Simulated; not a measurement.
# Al4Ni3Pd: properties of a relaxed candidate, part 2 of 3

Aim: for this structure of Al4Ni3Pd, compute bands, density of states and charges, tighten the relaxation, test it by its phonons and repeat the electronic structure at other levels of theory.

DFT PBE, scalar-relativistic, plane waves, PAW. The steps go on from the part before.

## Step 3: Tight relaxation for the response runs, on the response runs' mesh and smearing

Input file input.yaml:

```yaml
crystal:
  lattice:
    - [2.9256605065, 0.0, 0.0]
    - [0.0, 2.9256605065, 0.0]
    - [0.0, 0.0, 11.8974553891]
  atoms:
    - { symbol: Al, position: [0.0, 0.0, 0.8799036177] }
    - { symbol: Al, position: [0.0, 0.0, 0.1200963823] }
    - { symbol: Al, position: [0.0, 0.0, 0.3597681823] }
    - { symbol: Al, position: [0.0, 0.0, 0.6402318177] }
    - { symbol: Ni, position: [0.5, 0.5, 0.0] }
    - { symbol: Ni, position: [0.5, 0.5, 0.2397429206] }
    - { symbol: Ni, position: [0.5, 0.5, 0.7602570794] }
    - { symbol: Pd, position: [0.5, 0.5, 0.5] }
basis:
  ecutwfc: 420
kpoints:
  mp_grid: { grid: [12, 12, 4] }
hamiltonian:
  xc: pbe
scf:
  occupations: { method: fermi_dirac, width: 0.15 }
output:
  forces: true
  stress: true
  eigenvalues: true
relax:
  adjacent_minimum: "off"
  f_tol: 0.001
  max_steps: 60
  cell: { stress_tol: 0.01 }
```

Run with:

```sh
dft run input.yaml --threads 1 --pin off --max-ram 2560MiB --backend cpu --events-out ev --progress --plain --runs-dir out
```

The program printed:

```text
Warning: RAYON_NUM_THREADS=1 ignored (pool sized by the plan → 1); use --threads N
band count auto-derived: 52 (N_el = 84.0; filled up to band 42; 51 by the electrons, moments and atoms)
Engine: dft, aarch64-unknown-linux-gnu
Pseudopotentials: kind: paw
Pseudopotential: Al, paw, valence charge 3, recommended cutoff 420 eV (normal), Al.paw
Pseudopotential: Ni, paw, valence charge 18, recommended cutoff 420 eV (normal), Ni.paw
Pseudopotential: Pd, paw, valence charge 18, recommended cutoff 420 eV (normal), Pd.paw
Functional definition: PBE
  parameter kappa = 0.804
  parameter beta = 0.06672455060314922
  exchange = pbe_x(kappa = kappa, mu = beta*pi^2/3)
  correlation = pbe_c(beta = beta)
Crystal: 8 atoms, lattice volume = 101.836 Å³
Basis set: ecut = 420 eV, 1971 PW (Γ), exchange–correlation on 40×40×160 points (8 copies of the dense FFT grid, shifted against one another)
Bands: 52, of which v1, the nominal top of the filled ones, is band 42 counted from 1 (41 counted from 0)
Symmetry: 16 space group operations
Space group: P4/mmm (ITA 123), of the structure as read, at distance tolerance 4.7e-5 Å
k-points: 84 of 576
Non-local potential: Al, projectors of the file, l = 0: 2, l = 1: 2, l = 2: 1
Non-local potential: Ni, projectors of the file, l = 0: 3, l = 1: 2, l = 2: 3, l = 3: 1
Non-local potential: Pd, projectors of the file, l = 0: 2, l = 1: 2, l = 2: 2, l = 3: 1
PAW form: soft (Blöchl's): semilocal exchange-correlation on the pseudo side does not see the compensation charge
PAW one-centre angular grid: Al, 110 points (default); XC on 64 Gauss nodes
PAW one-centre angular grid: Ni, 590 points (default); XC on 64 Gauss nodes
PAW one-centre angular grid: Pd, 590 points (default); XC on 64 Gauss nodes
Initial density: superposition of atomic densities (neutral atoms: chi_scale 0, normalization atom), corrected by the library's trained network
Initial wavefunctions: pseudopotential atomic-orbital guess
Functional: x = pbe(κ = 0.804, μ = 0.2195149727645171), c = pbe(β = 0.06672455060314922)
SCF iter   1: F=—  HF=-26647.736660 eV  |F-HF|=—  |Δ(HF+E_count)|=         —  Δρ=1.73e-3  dr2=2.35e-2  ethr=1.77e-3  ⟨swp⟩=8.6  Hψ=18681  notcnv=0  defer=18
preconditioner: auto → Kerker (q_TF=auto, 2.642 Å⁻¹)  [metal: Δε(μ)=0.006 eV  Ē_g=7.228 eV  σ=0.150 eV  W_gap=0.01  n_scr=30 (ndim 8)  ℏωp=26.5 eV  f_vac=0.000  D(μ)=3.30/eV (n_scr^D=28)]
SCF iter   2: F=—  HF=-26647.736078 eV  |F-HF|=—  |Δ(HF+E_count)|=   5.82e-4  Δρ=1.30e-3  dr2=1.32e-2  ethr=2.80e-5  ⟨swp⟩=2.0  Hψ=5636  notcnv=0  defer=15
SCF iter   3: F=—  HF=-26647.735562 eV  |F-HF|=—  |Δ(HF+E_count)|=   5.16e-4  Δρ=1.73e-3  dr2=5.89e-3  ethr=1.58e-5  ⟨swp⟩=1.2  Hψ=4332  notcnv=0  defer=15
SCF iter   4: F=—  HF=-26647.735209 eV  |F-HF|=—  |Δ(HF+E_count)|=   3.53e-4  Δρ=1.25e-3  dr2=1.19e-3  ethr=7.01e-6  ⟨swp⟩=1.0  Hψ=4307  notcnv=0  defer=15
SCF iter   5: F=—  HF=-26647.735140 eV  |F-HF|=—  |Δ(HF+E_count)|=   6.90e-5  Δρ=1.31e-4  dr2=9.07e-5  ethr=1.42e-6  ⟨swp⟩=2.3  Hψ=5729  notcnv=0  defer=15
SCF iter   6: F=—  HF=-26647.735172 eV  |F-HF|=—  |Δ(HF+E_count)|=   3.17e-5  Δρ=4.69e-5  dr2=1.95e-6  ethr=1.08e-7  ⟨swp⟩=1.0  Hψ=4335  notcnv=0  defer=15
SCF iter   7: F=—  HF=-26647.735172 eV  |F-HF|=—  |Δ(HF+E_count)|=   2.75e-7  Δρ=4.79e-5  dr2=1.36e-6  ethr=2.32e-9  ⟨swp⟩=2.0  Hψ=7162  notcnv=0  defer=15
SCF iter   8: F=—  HF=-26647.735172 eV  |F-HF|=—  |Δ(HF+E_count)|=   1.05e-7  Δρ=2.45e-5  dr2=3.46e-7  ethr=1.62e-9  ⟨swp⟩=1.0  Hψ=4310  notcnv=0  defer=15
SCF iter   9: F=-26647.735172 eV  HF=-26647.735172 eV  |F-HF|=5.45e-8  |Δ(HF+E_count)|=   3.43e-8  Δρ=9.88e-6  dr2=5.99e-8  ethr=1.19e-10  ⟨swp⟩=6.7  Hψ=16839  notcnv=0
SCF 1 converged in 9 iterations: F = -26647.735172 eV  dr2 = 5.99e-8
relax step   1: F+E_penalty+E_count = -26647.73517192 eV  Δ(F+E_penalty+E_count) = +0.000e0 eV  max|allowed force component| = 1.205e-2 eV/Å  Δτ_max = 0.0000 Å  P = +0.156 GPa  Ω = 101.836 Å³  (9 SCF iters, dr2 threshold 1.00e-7 eV, accepted)
Crystal: 8 atoms, lattice volume = 101.926 Å³
Initial density: handed on by an earlier stage of this run
Initial wavefunctions: those handed on with the density
iter 1 solved again at ethr=1.05e-6 eV; its pass at ethr=3.10e-3 eV (dr2=8.84e-4 eV) is discarded
SCF iter   1: F=—  HF=-26647.735278 eV  |F-HF|=—  |Δ(HF+E_count)|=         —  Δρ=4.32e-4  dr2=8.96e-4  ethr=1.05e-6  ⟨swp⟩=1.9  Hψ=16304  notcnv=0
preconditioner: auto → Kerker (q_TF=auto, 2.642 Å⁻¹)  [metal: Δε(μ)=0.024 eV  Ē_g=7.228 eV  σ=0.150 eV  W_gap=0.04  n_scr=30 (ndim 8)  ℏωp=26.5 eV  f_vac=0.000  D(μ)=3.30/eV (n_scr^D=28)]
SCF iter   2: F=—  HF=-26647.735260 eV  |F-HF|=—  |Δ(HF+E_count)|=   1.79e-5  Δρ=1.84e-4  dr2=3.47e-4  ethr=1.05e-6  ⟨swp⟩=1.0  Hψ=4368  notcnv=0
SCF iter   3: F=—  HF=-26647.735240 eV  |F-HF|=—  |Δ(HF+E_count)|=   1.93e-5  Δρ=7.97e-5  dr2=6.40e-5  ethr=4.13e-7  ⟨swp⟩=1.0  Hψ=4368  notcnv=0
SCF iter   4: F=—  HF=-26647.735267 eV  |F-HF|=—  |Δ(HF+E_count)|=   2.67e-5  Δρ=4.01e-5  dr2=2.14e-6  ethr=7.62e-8  ⟨swp⟩=1.0  Hψ=4370  notcnv=0
SCF iter   5: F=—  HF=-26647.735267 eV  |F-HF|=—  |Δ(HF+E_count)|=   2.60e-7  Δρ=1.70e-5  dr2=3.39e-7  ethr=2.54e-9  ⟨swp⟩=2.0  Hψ=5688  notcnv=0
SCF iter   6: F=-26647.735267 eV  HF=-26647.735267 eV  |F-HF|=2.28e-8  |Δ(HF+E_count)|=   5.01e-8  Δρ=3.50e-6  dr2=2.82e-8  ethr=2.07e-10  ⟨swp⟩=5.6  Hψ=17644  notcnv=0
SCF 2 converged in 6 iterations: F = -26647.735267 eV  dr2 = 2.82e-8
relax step   2: F+E_penalty+E_count = -26647.73526668 eV  Δ(F+E_penalty+E_count) = -9.476e-5 eV  max|allowed force component| = 3.257e-3 eV/Å  Δτ_max = 0.0015 Å  P = +0.017 GPa  Ω = 101.926 Å³  energy of the carried Pulay correction = -3.534e-5 eV  (6 SCF iters, dr2 threshold 1.74e-7 eV, accepted)
Crystal: 8 atoms, lattice volume = 101.946 Å³
iter 1 solved again at ethr=7.45e-7 eV; its pass at ethr=3.10e-3 eV (dr2=6.26e-4 eV) is discarded
SCF iter   1: F=—  HF=-26647.735288 eV  |F-HF|=—  |Δ(HF+E_count)|=         —  Δρ=3.18e-4  dr2=6.25e-4  ethr=7.45e-7  ⟨swp⟩=2.3  Hψ=18933  notcnv=0
preconditioner: auto → Kerker (q_TF=auto, 2.642 Å⁻¹)  [metal: Δε(μ)=0.027 eV  Ē_g=7.227 eV  σ=0.150 eV  W_gap=0.05  n_scr=30 (ndim 8)  ℏωp=26.5 eV  f_vac=0.000  D(μ)=3.30/eV (n_scr^D=28)]
SCF iter   2: F=—  HF=-26647.735283 eV  |F-HF|=—  |Δ(HF+E_count)|=   5.67e-6  Δρ=1.51e-4  dr2=2.80e-4  ethr=7.44e-7  ⟨swp⟩=1.0  Hψ=4368  notcnv=0
SCF iter   3: F=—  HF=-26647.735267 eV  |F-HF|=—  |Δ(HF+E_count)|=   1.61e-5  Δρ=8.59e-5  dr2=4.51e-5  ethr=3.34e-7  ⟨swp⟩=1.0  Hψ=4368  notcnv=0
SCF iter   4: F=—  HF=-26647.735293 eV  |F-HF|=—  |Δ(HF+E_count)|=   2.58e-5  Δρ=4.20e-5  dr2=2.12e-6  ethr=5.36e-8  ⟨swp⟩=1.0  Hψ=4368  notcnv=0
SCF iter   5: F=—  HF=-26647.735300 eV  |F-HF|=—  |Δ(HF+E_count)|=   7.14e-6  Δρ=2.31e-5  dr2=3.69e-7  ethr=2.52e-9  ⟨swp⟩=2.0  Hψ=5842  notcnv=0
SCF iter   6: F=—  HF=-26647.735300 eV  |F-HF|=—  |Δ(HF+E_count)|=   6.24e-8  Δρ=4.01e-6  dr2=2.28e-8  ethr=4.39e-10  ⟨swp⟩=2.2  Hψ=7715  notcnv=0
SCF iter   7: F=-26647.735300 eV  HF=-26647.735300 eV  |F-HF|=2.12e-9  |Δ(HF+E_count)|=   2.96e-9  Δρ=1.59e-6  dr2=2.07e-9  ethr=2.31e-11  ⟨swp⟩=4.2  Hψ=14778  notcnv=0
SCF 3 converged in 7 iterations: F = -26647.735300 eV  dr2 = 2.07e-9
relax step   3: F+E_penalty+E_count = -26647.73529959 eV  Δ(F+E_penalty+E_count) = -3.290e-5 eV  max|allowed force component| = 2.096e-3 eV/Å  Δτ_max = 0.0006 Å  P = -0.014 GPa  Ω = 101.946 Å³  energy of the carried Pulay correction = -4.329e-5 eV  (7 SCF iters, dr2 threshold 1.94e-8 eV, accepted)
Crystal: 8 atoms, lattice volume = 101.940 Å³
iter 1 solved again at ethr=1.02e-8 eV; its pass at ethr=3.10e-3 eV (dr2=8.55e-6 eV) is discarded
SCF iter   1: F=—  HF=-26647.735263 eV  |F-HF|=—  |Δ(HF+E_count)|=         —  Δρ=4.00e-5  dr2=8.45e-6  ethr=1.02e-8  ⟨swp⟩=2.4  Hψ=18790  notcnv=0
preconditioner: auto → Kerker (q_TF=auto, 2.642 Å⁻¹)  [metal: Δε(μ)=0.026 eV  Ē_g=7.227 eV  σ=0.150 eV  W_gap=0.04  n_scr=30 (ndim 8)  ℏωp=26.5 eV  f_vac=0.000  D(μ)=3.30/eV (n_scr^D=28)]
SCF iter   2: F=—  HF=-26647.735302 eV  |F-HF|=—  |Δ(HF+E_count)|=   3.94e-5  Δρ=2.07e-5  dr2=4.41e-6  ethr=1.01e-8  ⟨swp⟩=1.9  Hψ=4617  notcnv=0
SCF iter   3: F=—  HF=-26647.735303 eV  |F-HF|=—  |Δ(HF+E_count)|=   1.49e-6  Δρ=1.17e-5  dr2=5.14e-7  ethr=5.25e-9  ⟨swp⟩=1.0  Hψ=4368  notcnv=0
SCF iter   4: F=—  HF=-26647.735303 eV  |F-HF|=—  |Δ(HF+E_count)|=   3.02e-8  Δρ=5.18e-6  dr2=3.95e-8  ethr=6.12e-10  ⟨swp⟩=1.0  Hψ=4371  notcnv=0
SCF iter   5: F=—  HF=-26647.735303 eV  |F-HF|=—  |Δ(HF+E_count)|=   3.50e-9  Δρ=2.38e-6  dr2=9.17e-9  ethr=4.70e-11  ⟨swp⟩=2.0  Hψ=5671  notcnv=0
SCF iter   6: F=—  HF=-26647.735303 eV  |F-HF|=—  |Δ(HF+E_count)|=   1.14e-9  Δρ=7.90e-7  dr2=9.66e-10  ethr=1.09e-11  ⟨swp⟩=2.2  Hψ=6236  notcnv=0
SCF iter   7: F=-26647.735303 eV  HF=-26647.735303 eV  |F-HF|=2.26e-10  |Δ(HF+E_count)|=  9.09e-11  Δρ=4.73e-7  dr2=2.13e-10  ethr=1.00e-12  ⟨swp⟩=4.0  Hψ=15035  notcnv=0
SCF 4 converged in 7 iterations: F = -26647.735303 eV  dr2 = 2.13e-10
relax step   4: F+E_penalty+E_count = -26647.73530345 eV  Δ(F+E_penalty+E_count) = -3.862e-6 eV  max|allowed force component| = 5.436e-4 eV/Å  Δτ_max = 0.0003 Å  P = -0.006 GPa  Ω = 101.940 Å³  energy of the carried Pulay correction = -4.118e-5 eV  (7 SCF iters, dr2 threshold 6.83e-10 eV, accepted)
Initial wavefunctions: pseudopotential atomic-orbital guess (no wavefunctions were taken with the density)
iter 1 solved again at ethr=8.56e-7 eV; its pass at ethr=3.10e-3 eV (dr2=7.19e-4 eV) is discarded
SCF iter   1: F=—  HF=-26647.735283 eV  |F-HF|=—  |Δ(HF+E_count)|=         —  Δρ=8.92e-5  dr2=2.14e-7  ethr=8.56e-7  ⟨swp⟩=2.7  Hψ=27427  notcnv=0
eigensolver tolerance schedule: the retry pair's looser diagonalisation over-reported the residual by 3355.38 of it (diagonalisation noise at 12.72 of the residual, at the tolerance the schedule requests for it); recorded, not acted on — ethr = c·dr2/N_el stays at c = 1.0e-1
SCF iter   2: F=—  HF=-26647.735332 eV  |F-HF|=—  |Δ(HF+E_count)|=   4.89e-5  Δρ=4.53e-5  dr2=5.22e-8  ethr=2.55e-10  ⟨swp⟩=2.5  Hψ=8356  notcnv=0
SCF iter   3: F=—  HF=-26647.735336 eV  |F-HF|=—  |Δ(HF+E_count)|=   4.00e-6  Δρ=1.25e-5  dr2=3.78e-9  ethr=6.21e-11  ⟨swp⟩=1.0  Hψ=4368  notcnv=0
SCF iter   4: F=—  HF=-26647.735336 eV  |F-HF|=—  |Δ(HF+E_count)|=   3.32e-7  Δρ=6.45e-7  dr2=3.86e-10  ethr=4.50e-12  ⟨swp⟩=2.4  Hψ=7320  notcnv=0
SCF iter   5: F=—  HF=-26647.735336 eV  |F-HF|=—  |Δ(HF+E_count)|=  1.46e-11  Δρ=1.08e-7  dr2=3.70e-11  ethr=1.00e-12  ⟨swp⟩=1.0  Hψ=4368  notcnv=0
SCF iter   6: F=—  HF=-26647.735336 eV  |F-HF|=—  |Δ(HF+E_count)|=  1.09e-11  Δρ=4.70e-8  dr2=9.77e-12  ethr=1.00e-12  ⟨swp⟩=1.0  Hψ=4368  notcnv=0
SCF iter   7: F=-26647.735336 eV  HF=-26647.735336 eV  |F-HF|=1.09e-11  |Δ(HF+E_count)|=  7.28e-12  Δρ=3.00e-8  dr2=2.35e-12  ethr=1.00e-12  ⟨swp⟩=4.4  Hψ=15772  notcnv=0
SCF 5 converged in 7 iterations: F = -26647.735336 eV  dr2 = 2.35e-12
relax step   5: F+E_penalty+E_count = -26647.73533625 eV  Δ(F+E_penalty+E_count) = -3.280e-5 eV  max|allowed force component| = 5.509e-4 eV/Å  Δτ_max = 0.0000 Å  P = -0.006 GPa  Ω = 101.940 Å³  stress off target by 6.43e-3 GPa  SCF on the basis re-selected at this cell (its energy is not comparable with the rows above)  (7 SCF iters)
basis re-selected at this cell: Δ(F+E_penalty+E_count) = -3.280e-5 eV, ΔP = +0.000 GPa vs the last step (what re-selecting the basis moved, of the pressure what is left beyond the Pulay correction that the steps carried, after the strain that the cell walked since its last selection, with what the two solves' SCF thresholds leave and, on support functions, any second-order correction that the steps lacked; it is no measure of the basis error at this ecutwfc). This SCF's stress stands 6.43e-3 GPa from its target on what of the cell is left free (relax.cell.stress_tol is 1.00e-2 GPa) and its largest allowed force component is 5.51e-4 eV/Å (relax.f_tol is 1.00e-3 eV/Å): within both
SCF converged after 7 iterations
Free energy (F): -26647.735336 eV
Harris-Foulkes:  -26647.735336 eV  (|F-HF|=1.09e-11)
Internal energy: -26647.489277 eV  (E = F + TS)
E sigma→0 (E₀):  -26647.612307 eV
Entropy (-TS):   -0.246059 eV (-30.757 meV/atom)
Fermi energy:    14.190471 eV
--- Per-component energies (eV) ---
  E_band       = -1226.062361
  E_kinetic    = 1470.466078
  E_local      = -16017.389935  (includes V_loc(G=0)·N_el)
  E_nonlocal   = 2169.169608
  E_hartree    = 6877.021326
  E_xc         = -588.057864
  E_vxc        = -663.636476  (∫ρ·V_xc dr)
  E_paw        = -10518.781134  (= ΣΔE_a)
  E_vpaw       = -1938.715875  (= ΣTr[D̂ρ^β])
  E_aug_tail   = 0.001704  (compensation charges beyond the density's cutoff)
  E_ewald      = -10039.919060
  E_smearing   = -0.246059  (= −TS)
  E_closure    = 0.000000  (closes the sum)
  Σ components = -26647.735336   (vs F -26647.735336, Δ=0.00e0)
--- Forces (eV/Å), atoms counted from 1 ---
  atom   1  Al    -0.00000000    -0.00000000     0.00055090
  atom   2  Al     0.00000000     0.00000000    -0.00055090
  atom   3  Al    -0.00000000    -0.00000000    -0.00045454
  atom   4  Al     0.00000000     0.00000000     0.00045454
  atom   5  Ni     0.00000000    -0.00000000     0.00000000
  atom   6  Ni     0.00000000     0.00000000     0.00046071
  atom   7  Ni    -0.00000000    -0.00000000    -0.00046071
  atom   8  Pd     0.00000000     0.00000000     0.00000000
  max |Σ_I F_I| component: 1.08e-19 eV/Å
--- Stress (GPa, compression-positive) ---
       -0.006427       0.000000      -0.000000
        0.000000      -0.006427      -0.000000
       -0.000000      -0.000000      -0.004345
  P = ⅓ Tr σ = -0.0057 GPa (-0.057 kbar)
--- Band table (eV; the first three rows and the last of 84) ---
  k-point 0: bands = ["-89.1151", "-89.1150", "-89.1068", "-70.9885", "-49.5264", "-49.5241", "-49.5241", "-49.5241", "-49.5241", "-49.5150", "-49.5088", "-49.5088", "-49.5082", "-36.7617", "-36.6605", "-36.6605", "3.2652", "4.2428", "4.5289", "7.2580", "7.3784", "9.1675", "9.4051", "10.5793", "10.9227", "10.9732", "10.9732", "11.0867", "11.2399", "11.4389", "11.8479", "12.0600", "12.0600", "12.2740", "12.2740", "12.5883", "12.5883", "12.6377", "12.6635", "12.7098", "13.3183", "14.5538", "14.9405", "18.9981", "19.4400", "19.4400", "20.6838", "20.6838", "21.1260", "21.1260", "21.6309", "22.1305"]
  k-point 1: bands = ["-89.1151", "-89.1150", "-89.1068", "-70.9885", "-49.5263", "-49.5241", "-49.5241", "-49.5241", "-49.5241", "-49.5150", "-49.5088", "-49.5088", "-49.5082", "-36.7617", "-36.6605", "-36.6605", "3.3256", "3.9105", "4.9866", "6.4770", "8.1430", "9.1675", "9.3433", "10.4098", "10.9704", "10.9736", "10.9736", "11.0830", "11.2467", "11.4358", "11.8480", "12.0447", "12.0447", "12.3021", "12.3021", "12.5748", "12.5748", "12.6374", "12.6641", "12.7096", "13.3441", "14.0127", "15.7805", "18.4141", "19.5214", "19.5214", "20.3029", "20.3029", "21.6308", "21.6312", "21.6312", "22.1383"]
  k-point 2: bands = ["-89.1151", "-89.1150", "-89.1068", "-70.9885", "-49.5263", "-49.5241", "-49.5241", "-49.5241", "-49.5241", "-49.5150", "-49.5088", "-49.5088", "-49.5082", "-36.7617", "-36.6605", "-36.6605", "3.4372", "3.6726", "5.5665", "5.8003", "8.6438", "9.1675", "9.1849", "10.2463", "10.9739", "10.9739", "10.9988", "11.0796", "11.2533", "11.4325", "11.8480", "12.0316", "12.0316", "12.3301", "12.3301", "12.5591", "12.5591", "12.6371", "12.6646", "12.7095", "13.3909", "13.7394", "16.6032", "17.6176", "19.6638", "19.6638", "20.0104", "20.0104", "21.6308", "22.1480", "22.2332", "22.2332"]
  k-point 83: bands = ["-89.1129", "-89.1128", "-89.1046", "-70.9725", "-49.5412", "-49.5412", "-49.5412", "-49.5412", "-49.5259", "-49.5259", "-49.5230", "-49.5118", "-49.5052", "-36.7649", "-36.7649", "-36.7394", "7.7904", "8.9221", "8.9221", "9.0109", "9.5178", "9.9227", "10.2637", "10.2637", "10.3490", "10.7332", "10.7332", "11.1028", "11.1028", "11.1201", "12.3528", "12.3528", "12.4128", "12.7481", "12.8197", "12.9084", "12.9084", "13.1462", "13.1527", "13.1757", "15.0823", "15.0823", "15.4912", "15.5335", "15.5335", "15.7484", "15.9867", "16.2344", "16.5993", "16.6734", "16.7743", "17.5862"]
--- Relaxed structure (4 steps of the walk, 4 accepted, 1 SCFs on fresh bases) ---
  F+E_penalty+E_count = -26647.73533625 eV   max|allowed force component| = 5.509e-4 eV/Å   (the final SCF, on the basis selected at the relaxed cell)
  cell:  # Å, volume = 101.9405 Å³
    - [2.923865230431737, -2.8656779431967363e-34, 2.9109254896682632e-33]
    - [-2.8656779431967363e-34, 2.923865230431737, 2.743132504836349e-34]
    - [1.1837534149084715e-32, 1.1155189240232033e-33, 11.924271728313519]
  atoms:
    - { symbol: Al, position: [1.7768658412440012e-34, 1.8659019913931587e-35, 0.8798540132808534] }
    - { symbol: Al, position: [-2.005724104443314e-35, 2.688763162446833e-35, 0.12014598671914666] }
    - { symbol: Al, position: [-1.7434371061699547e-34, -6.412531391609647e-36, 0.35963472800449026] }
    - { symbol: Al, position: [3.522874388573494e-34, -6.283959333632528e-36, 0.6403652719955097] }
    - { symbol: Ni, position: [0.49999999999999994, 0.49999999999999994, -2.5293354248353627e-37] }
    - { symbol: Ni, position: [0.49999999999999994, 0.49999999999999994, 0.23974102873797312] }
    - { symbol: Ni, position: [0.49999999999999994, 0.49999999999999994, 0.7602589712620268] }
    - { symbol: Pd, position: [0.49999999999999994, 0.49999999999999994, 0.5] }
```

Wall time 2.3 min (1 thread of Arm Neoverse V2, shared host); peak memory 0.59 GiB.

The steps of the relaxation:

```
step  energy from step 1 (eV/cell)  largest force component (eV/Å)  pressure (GPa)  volume (Å³)
   1                        0.0000                          0.0120            0.16       101.84
   2                       -0.0001                          0.0033            0.02       101.93
   3                       -0.0001                          0.0021           -0.01       101.95
   4                       -0.0001                          0.0005           -0.01       101.94
   5                       -0.0002                          0.0006           -0.01       101.94
```

Step 1 is the start. Step 5 repeats the geometry before it on a plane-wave basis chosen anew for that cell, so its energy need not be comparable with the rows above.

|  | before | after | change |
| --- | --- | --- | --- |
| a (Å) | 2.926 | 2.924 | -0.1 % |
| b (Å) | 2.926 | 2.924 | -0.1 % |
| c (Å) | 11.897 | 11.924 | +0.2 % |
| volume (Å³/atom) | 12.73 | 12.74 | +0.1 % |
| shortest distance (Å) | 2.511 | 2.512 | 0.0 % |
| space group (0.01 Å) | P4/mmm | P4/mmm | same |

The run keeps the 16 symmetry operations of the start, so it could not have lowered the symmetry.

(Continued in part 3 of 3.)
